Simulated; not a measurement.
# AcP: finding the volume of zero pressure


Computed with an electronic-structure code (DFT r2SCAN, scalar-relativistic, plane waves, PAW, unless a step's input says otherwise).

## Step 1: The structure to begin with

The structure is cubic, space group F-43m (No. 216). Conventional cell: a = 7.260 Å, b = 7.260 Å, c = 7.260 Å, α = 90.00°, β = 90.00°, γ = 90.00°. Ac (site symmetry -43m) is surrounded by 4 P at 3.14 Å. Around P (site symmetry -43m) lie 4 Ac at 3.14 Å.

As a file:

```cif
data_structure
_symmetry_space_group_name_H-M 'P 1'
_symmetry_Int_Tables_number 1
_cell_length_a 5.1333
_cell_length_b 5.1333
_cell_length_c 5.1333
_cell_angle_alpha 60.000
_cell_angle_beta 60.000
_cell_angle_gamma 60.000
_cell_volume 95.65
loop_
_atom_site_label
_atom_site_type_symbol
_atom_site_fract_x
_atom_site_fract_y
_atom_site_fract_z
_atom_site_occupancy
Ac1 Ac 0.00000 0.00000 0.00000 1
P1 P 0.25000 0.25000 0.25000 1
```

## Step 2: Coarse mesh, 47.82 Å³/atom

File input.yaml:

```yaml
crystal:
  lattice:
    - [0.0, 3.6298165637, 3.6298165637]
    - [3.6298165637, 0.0, 3.6298165637]
    - [3.6298165637, 3.6298165637, 0.0]
  atoms:
    - { symbol: Ac, position: [0.0, 0.0, 0.0] }
    - { symbol: P, position: [0.25, 0.25, 0.25] }
basis:
  ecutwfc: 600
  ecutrho_ratio: 5
kpoints:
  mp_grid: { grid: [4, 4, 4] }
hamiltonian:
  xc: r2scan
scf:
  occupations: { method: gaussian, width: 0.1 }
output:
  forces: true
  stress: true
  eigenvalues: true
```

Launch:

```
$ dft run input.yaml --threads 2 --pin off --max-ram 5632MiB --backend cpu --events-out ev --progress --plain --runs-dir out
```

Standard output (excerpt; [...] marks lines left out):

```text
Warning: RAYON_NUM_THREADS=2 ignored (pool sized by the plan → 2); use --threads N
[...]
Pseudopotentials: kind: paw
Pseudopotential: Ac, paw, valence charge 21, recommended cutoff 590 eV (normal), Ac.paw
Pseudopotential: P, paw, valence charge 5, recommended cutoff 500 eV (meta_gga), P.paw
Functional definition: r2SCAN
[...]
Crystal: 2 atoms, lattice volume = 95.650 Å³
Basis set: ecut = 600 eV, 3143 PW (Γ), exchange–correlation on 192×192×192 points (64 copies of the dense FFT grid, shifted against one another)
Bands: 17, of which v1, the nominal top of the filled ones, is band 13 counted from 1 (12 counted from 0)
Symmetry: 24 space group operations
Space group: F-43m (ITA 216), of the structure as read, at distance tolerance 4.6e-5 Å
k-points: 8 of 64 (time reversal used)
[...]
SCF iter   1: F=—  HF=-16804.422784 eV  |F-HF|=—  |Δ(HF+E_count)|=         —  Δρ=2.64e-2  dr2=1.90e0  dr2_τ=1.91e-2  ethr=3.10e-3  ⟨swp⟩=9.9  Hψ=968  notcnv=0
[...]
SCF iter   7: F=-16804.193493 eV  HF=-16804.193493 eV  |F-HF|=6.30e-9  |Δ(HF+E_count)|=   9.49e-7  Δρ=3.57e-6  dr2=3.73e-9  dr2_τ=1.08e-9  ethr=3.85e-10  ⟨swp⟩=9.9  Hψ=1011  notcnv=0
[...]
SCF converged after 7 iterations
Free energy (F): -16804.193493 eV
[...]
E sigma→0 (E₀):  -16804.193493 eV
Fermi energy:    5.939418 eV
[...]
--- Forces (eV/Å), atoms counted from 1 ---
  atom   1  Ac     0.00000000    -0.00000000     0.00000000
  atom   2  P     -0.00000000     0.00000000     0.00000000
[...]
--- Stress (GPa, compression-positive) ---
       -5.311146       0.000000      -0.000000
        0.000000      -5.311146       0.000000
       -0.000000       0.000000      -5.311146
  P = ⅓ Tr σ = -5.3111 GPa (-53.111 kbar)
--- Band table (eV; the first three rows and the last of 8) ---
  k-point 0: bands = ["-70.5359", "-70.5359", "-70.5234", "-70.5234", "-70.5234", "-30.6549", "-9.8606", "-9.8606", "-9.8606", "-3.3128", "4.2755", "4.2755", "4.2755", "6.6909", "8.7299", "8.7299", "10.1859"]
[...]
```

Run time: 3 s. Hardware: 2 threads of Arm Neoverse V2, shared host; peak memory 0.89 GiB.

## Step 3: Coarse mesh, 46.13 Å³/atom

input.yaml, as its differences from that of step 2:

```diff
@@ -2,5 +2,5 @@
   lattice:
-    - [0.0, 3.6298165637, 3.6298165637]
-    - [3.6298165637, 0.0, 3.6298165637]
-    - [3.6298165637, 3.6298165637, 0.0]
+    - [0.0, 3.5864596646, 3.5864596646]
+    - [3.5864596646, 0.0, 3.5864596646]
+    - [3.5864596646, 3.5864596646, 0.0]
   atoms:
```

Launch:

```
$ dft run input.yaml --threads 2 --pin off --max-ram 5632MiB --backend cpu --events-out ev --progress --plain --runs-dir out
```

Standard output (excerpt; [...] marks lines left out):

```text
[...]
SCF converged after 7 iterations
Free energy (F): -16804.296834 eV
[...]
E sigma→0 (E₀):  -16804.296834 eV
Fermi energy:    6.285575 eV
[...]
--- Forces (eV/Å), atoms counted from 1 ---
  atom   1  Ac     0.00000000     0.00000000     0.00000000
  atom   2  P     -0.00000000     0.00000000    -0.00000000
[...]
--- Stress (GPa, compression-positive) ---
       -4.435761       0.000000      -0.000000
        0.000000      -4.435761       0.000000
       -0.000000       0.000000      -4.435761
  P = ⅓ Tr σ = -4.4358 GPa (-44.358 kbar)
--- Band table (eV; the first three rows and the last of 8) ---
  k-point 0: bands = ["-70.0618", "-70.0618", "-70.0493", "-70.0493", "-70.0493", "-30.1989", "-9.4238", "-9.4238", "-9.4238", "-3.0648", "4.5329", "4.5329", "4.5329", "7.0576", "9.1037", "9.1037", "10.5754"]
[...]
```

Run time: 2.9 s. Hardware: 2 threads of Arm Neoverse V2, shared host; peak memory 0.88 GiB.

## Step 4: Coarse mesh, 43.82 Å³/atom

input.yaml, as its differences from that of step 3:

```diff
@@ -2,5 +2,5 @@
   lattice:
-    - [0.0, 3.5864596646, 3.5864596646]
-    - [3.5864596646, 0.0, 3.5864596646]
-    - [3.5864596646, 3.5864596646, 0.0]
+    - [0.0, 3.5256604671, 3.5256604671]
+    - [3.5256604671, 0.0, 3.5256604671]
+    - [3.5256604671, 3.5256604671, 0.0]
   atoms:
```

Launch:

```
$ dft run input.yaml --threads 2 --pin off --max-ram 5632MiB --backend cpu --events-out ev --progress --plain --runs-dir out
```

Standard output (excerpt; [...] marks lines left out):

```text
[...]
SCF converged after 8 iterations
Free energy (F): -16804.403765 eV
[...]
E sigma→0 (E₀):  -16804.403765 eV
Fermi energy:    6.798259 eV
[...]
--- Forces (eV/Å), atoms counted from 1 ---
  atom   1  Ac     0.00000000    -0.00000000     0.00000000
  atom   2  P     -0.00000000     0.00000000     0.00000000
[...]
--- Stress (GPa, compression-positive) ---
       -2.924577       0.000000      -0.000000
       -0.000000      -2.924577       0.000000
       -0.000000       0.000000      -2.924577
  P = ⅓ Tr σ = -2.9246 GPa (-29.246 kbar)
--- Band table (eV; the first three rows and the last of 8) ---
  k-point 0: bands = ["-69.3680", "-69.3680", "-69.3555", "-69.3555", "-69.3555", "-29.5332", "-8.7869", "-8.7869", "-8.7869", "-2.6967", "4.9143", "4.9143", "4.9143", "7.5961", "9.6505", "9.6505", "11.1429"]
[...]
```

Run time: 2.9 s. Hardware: 2 threads of Arm Neoverse V2, shared host; peak memory 0.79 GiB.

## Step 5: Coarse mesh, 41.63 Å³/atom

input.yaml, as its differences from that of step 4:

```diff
@@ -2,5 +2,5 @@
   lattice:
-    - [0.0, 3.5256604671, 3.5256604671]
-    - [3.5256604671, 0.0, 3.5256604671]
-    - [3.5256604671, 3.5256604671, 0.0]
+    - [0.0, 3.4658919636, 3.4658919636]
+    - [3.4658919636, 0.0, 3.4658919636]
+    - [3.4658919636, 3.4658919636, 0.0]
   atoms:
```

Launch:

```
$ dft run input.yaml --threads 2 --pin off --max-ram 5632MiB --backend cpu --events-out ev --progress --plain --runs-dir out
```

Standard output (excerpt; [...] marks lines left out):

```text
[...]
SCF converged after 8 iterations
Free energy (F): -16804.459396 eV
[...]
E sigma→0 (E₀):  -16804.459396 eV
Fermi energy:    7.335621 eV
[...]
--- Forces (eV/Å), atoms counted from 1 ---
  atom   1  Ac     0.00000000     0.00000000     0.00000000
  atom   2  P     -0.00000000     0.00000000     0.00000000
[...]
--- Stress (GPa, compression-positive) ---
       -1.064762      -0.000000      -0.000000
       -0.000000      -1.064762       0.000000
       -0.000000       0.000000      -1.064762
  P = ⅓ Tr σ = -1.0648 GPa (-10.648 kbar)
--- Band table (eV; the first three rows and the last of 8) ---
  k-point 0: bands = ["-68.6514", "-68.6514", "-68.6388", "-68.6388", "-68.6388", "-28.8480", "-8.1320", "-8.1320", "-8.1320", "-2.3090", "5.3145", "5.3145", "5.3145", "8.1549", "10.2155", "10.2155", "11.7270"]
[...]
```

It took 2.7 s on 2 threads of Arm Neoverse V2, shared host; peak memory 0.78 GiB.

## Step 6: Coarse mesh, 40.61 Å³/atom

input.yaml, as its differences from that of step 5:

```diff
@@ -2,5 +2,5 @@
   lattice:
-    - [0.0, 3.4658919636, 3.4658919636]
-    - [3.4658919636, 0.0, 3.4658919636]
-    - [3.4658919636, 3.4658919636, 0.0]
+    - [0.0, 3.4373726465, 3.4373726465]
+    - [3.4373726465, 0.0, 3.4373726465]
+    - [3.4373726465, 3.4373726465, 0.0]
   atoms:
```

Launch:

```
$ dft run input.yaml --threads 2 --pin off --max-ram 5632MiB --backend cpu --events-out ev --progress --plain --runs-dir out
```

Standard output (excerpt; [...] marks lines left out):

```text
[...]
SCF converged after 8 iterations
Free energy (F): -16804.466472 eV
[...]
E sigma→0 (E₀):  -16804.466472 eV
Fermi energy:    7.604666 eV
[...]
--- Forces (eV/Å), atoms counted from 1 ---
  atom   1  Ac     0.00000000     0.00000000     0.00000000
  atom   2  P     -0.00000000     0.00000000    -0.00000000
[...]
--- Stress (GPa, compression-positive) ---
       -0.028218       0.000000      -0.000000
        0.000000      -0.028218       0.000000
       -0.000000       0.000000      -0.028218
  P = ⅓ Tr σ = -0.0282 GPa (-0.282 kbar)
--- Band table (eV; the first three rows and the last of 8) ---
  k-point 0: bands = ["-68.2969", "-68.2969", "-68.2843", "-68.2843", "-68.2843", "-28.5101", "-7.8090", "-7.8090", "-7.8090", "-2.1141", "5.5149", "5.5149", "5.5149", "8.4323", "10.4953", "10.4953", "12.0155"]
[...]
```

It took 2.7 s on 2 threads of Arm Neoverse V2, shared host; peak memory 0.78 GiB.

## Step 7: Fine mesh, 40.61 Å³/atom

input.yaml, as its differences from that of step 6:

```diff
@@ -12,3 +12,3 @@
 kpoints:
-  mp_grid: { grid: [4, 4, 4] }
+  mp_grid: { grid: [8, 8, 8] }
 hamiltonian:
@@ -16,3 +16,3 @@
 scf:
-  occupations: { method: gaussian, width: 0.1 }
+  occupations: { method: gaussian, width: 0.02 }
 output:
@@ -21 +21,7 @@
   eigenvalues: true
+checkpoint:
+  read: start.run
+  write: ck
+  compress: false
+  write_wavefunctions: false
+  write_every: 100000
```

Launch:

```
$ dft run input.yaml --threads 2 --pin off --max-ram 5632MiB --backend cpu --events-out ev --progress --plain --runs-dir out
```

Standard output (excerpt; [...] marks lines left out):

```text
[...]
SCF converged after 4 iterations
Free energy (F): -16804.463459 eV
[...]
E sigma→0 (E₀):  -16804.463459 eV
Fermi energy:    7.598707 eV
[...]
--- Forces (eV/Å), atoms counted from 1 ---
  atom   1  Ac     0.00000000     0.00000000     0.00000000
  atom   2  P     -0.00000000     0.00000000    -0.00000000
[...]
--- Stress (GPa, compression-positive) ---
        0.025831      -0.000000      -0.000000
       -0.000000       0.025831       0.000000
       -0.000000       0.000000       0.025831
  P = ⅓ Tr σ = 0.0258 GPa (0.258 kbar)
--- Band table (eV; the first three rows and the last of 29) ---
  k-point 0: bands = ["-68.2971", "-68.2971", "-68.2846", "-68.2846", "-68.2846", "-28.5112", "-7.8099", "-7.8099", "-7.8099", "-2.1115", "5.5165", "5.5165", "5.5165", "8.4324", "10.4951", "10.4951", "12.0153"]
[...]
```

It took 4.6 s on 2 threads of Arm Neoverse V2, shared host; peak memory 0.8 GiB.

start.run is the saved state of the run that this one goes on from.

## Step 8: Fine mesh, 40.78 Å³/atom

File input.yaml:

```yaml
crystal:
  lattice:
    - [0.0, 3.4419497127, 3.4419497127]
    - [3.4419497127, 0.0, 3.4419497127]
    - [3.4419497127, 3.4419497127, 0.0]
  atoms:
    - { symbol: Ac, position: [0.0, 0.0, 0.0] }
    - { symbol: P, position: [0.25, 0.25, 0.25] }
basis:
  ecutwfc: 600
  ecutrho_ratio: 5
kpoints:
  mp_grid: { grid: [8, 8, 8] }
hamiltonian:
  xc: r2scan
scf:
  occupations: { method: gaussian, width: 0.02 }
output:
  forces: true
  stress: true
  eigenvalues: true
```

Launch:

```
$ dft run input.yaml --threads 2 --pin off --max-ram 5632MiB --backend cpu --events-out ev --progress --plain --runs-dir out
```

Standard output (excerpt; [...] marks lines left out):

```text
[...]
SCF converged after 8 iterations
Free energy (F): -16804.463329 eV
[...]
E sigma→0 (E₀):  -16804.463329 eV
Fermi energy:    7.555012 eV
[...]
--- Forces (eV/Å), atoms counted from 1 ---
  atom   1  Ac     0.00000000     0.00000000     0.00000000
  atom   2  P     -0.00000000     0.00000000     0.00000000
[...]
--- Stress (GPa, compression-positive) ---
       -0.149137       0.000000      -0.000000
       -0.000000      -0.149137       0.000000
       -0.000000       0.000000      -0.149137
  P = ⅓ Tr σ = -0.1491 GPa (-1.491 kbar)
--- Band table (eV; the first three rows and the last of 29) ---
  k-point 0: bands = ["-68.3543", "-68.3543", "-68.3418", "-68.3418", "-68.3418", "-28.5659", "-7.8622", "-7.8622", "-7.8622", "-2.1433", "5.4838", "5.4838", "5.4838", "8.3874", "10.4497", "10.4497", "11.9686"]
[...]
```

It took 5.8 s on 2 threads of Arm Neoverse V2, shared host; peak memory 0.8 GiB.

## Step 9: Fine mesh, 40.64 Å³/atom

input.yaml, as its differences from that of step 8:

```diff
@@ -2,5 +2,5 @@
   lattice:
-    - [0.0, 3.4419497127, 3.4419497127]
-    - [3.4419497127, 0.0, 3.4419497127]
-    - [3.4419497127, 3.4419497127, 0.0]
+    - [0.0, 3.4380428482, 3.4380428482]
+    - [3.4380428482, 0.0, 3.4380428482]
+    - [3.4380428482, 3.4380428482, 0.0]
   atoms:
@@ -21 +21,5 @@
   eigenvalues: true
+  write_density: true
+  write_potential: true
+  elf: true
+  volumetric_format: npy
```

Launch:

```
$ dft run input.yaml --threads 2 --pin off --max-ram 5632MiB --backend cpu --events-out ev --progress --plain --runs-dir out
```

Standard output (excerpt; [...] marks lines left out):

```text
Warning: RAYON_NUM_THREADS=2 ignored (pool sized by the plan → 2); use --threads N
[...]
[... 4 set-up lines as earlier in the session ...]
[...]
Crystal: 2 atoms, lattice volume = 81.276 Å³
Basis set: ecut = 600 eV, 2733 PW (Γ), exchange–correlation on 180×180×180 points (64 copies of the dense FFT grid, shifted against one another)
Bands: 17, of which v1, the nominal top of the filled ones, is band 13 counted from 1 (12 counted from 0)
[... 1 set-up line as earlier in the session ...]
Space group: F-43m (ITA 216), of the structure as read, at distance tolerance 4.3e-5 Å
k-points: 29 of 512 (time reversal used)
[...]
SCF iter   1: F=—  HF=-16804.727129 eV  |F-HF|=—  |Δ(HF+E_count)|=         —  Δρ=2.95e-2  dr2=1.85e0  dr2_τ=2.37e-2  ethr=3.10e-3  ⟨swp⟩=11.2  Hψ=3798  notcnv=0
[...]
SCF iter   8: F=-16804.463464 eV  HF=-16804.463464 eV  |F-HF|=6.55e-11  |Δ(HF+E_count)|=   1.28e-8  Δρ=1.50e-6  dr2=6.33e-10  dr2_τ=6.64e-11  ethr=3.19e-10  ⟨swp⟩=7.6  Hψ=3190  notcnv=0
[...]
SCF converged after 8 iterations
Free energy (F): -16804.463464 eV
[...]
E sigma→0 (E₀):  -16804.463464 eV
Fermi energy:    7.592290 eV
[...]
--- Forces (eV/Å), atoms counted from 1 ---
  atom   1  Ac     0.00000000     0.00000000     0.00000000
  atom   2  P     -0.00000000     0.00000000    -0.00000000
[...]
--- Stress (GPa, compression-positive) ---
        0.000088       0.000000      -0.000000
        0.000000       0.000088       0.000000
       -0.000000       0.000000       0.000088
  P = ⅓ Tr σ = 0.0001 GPa (0.001 kbar)
--- Band table (eV; the first three rows and the last of 29) ---
  k-point 0: bands = ["-68.3053", "-68.3053", "-68.2928", "-68.2928", "-68.2928", "-28.5192", "-7.8176", "-7.8176", "-7.8176", "-2.1162", "5.5117", "5.5117", "5.5117", "8.4258", "10.4884", "10.4884", "12.0084"]
[...]
```

Run time: 7.5 s. Hardware: 2 threads of Arm Neoverse V2, shared host; peak memory 0.8 GiB.

## Step 10: Pressure against volume

```csv
mesh,volume (Å³/atom),pressure (GPa),gap on the mesh
4×4×4,47.825,-5.31,1.52 eV
4×4×4,46.132,-4.44,1.56 eV
4×4×4,43.825,-2.92,1.61 eV
4×4×4,41.634,-1.06,1.65 eV
4×4×4,40.614,-0.03,1.67 eV
8×8×8,40.614,0.03,1.67 eV
8×8×8,40.777,-0.15,1.67 eV
8×8×8,40.638,0.00,1.67 eV
```

## Step 11: Outcome

```
                   quantity                                                                      value
relaxed cell (conventional)  a = 6.876 Å, b = 6.876 Å, c = 6.876 Å, α = 90.00°, β = 90.00°, γ = 90.00°
                     volume                                                              40.64 Å³/atom
              pressure left                                                                   0.00 GPa
            gap on the mesh                                                                    1.67 eV
```

In words: 8 runs bring the pressure to 0.00 GPa, at 85 % of the first volume. These runs have no spin-orbit coupling; with Ac it would split and shift bands.

The gaps are Kohn-Sham values of a semilocal functional, not quasiparticle or optical gaps. Such gaps usually fall short of the measured ones.
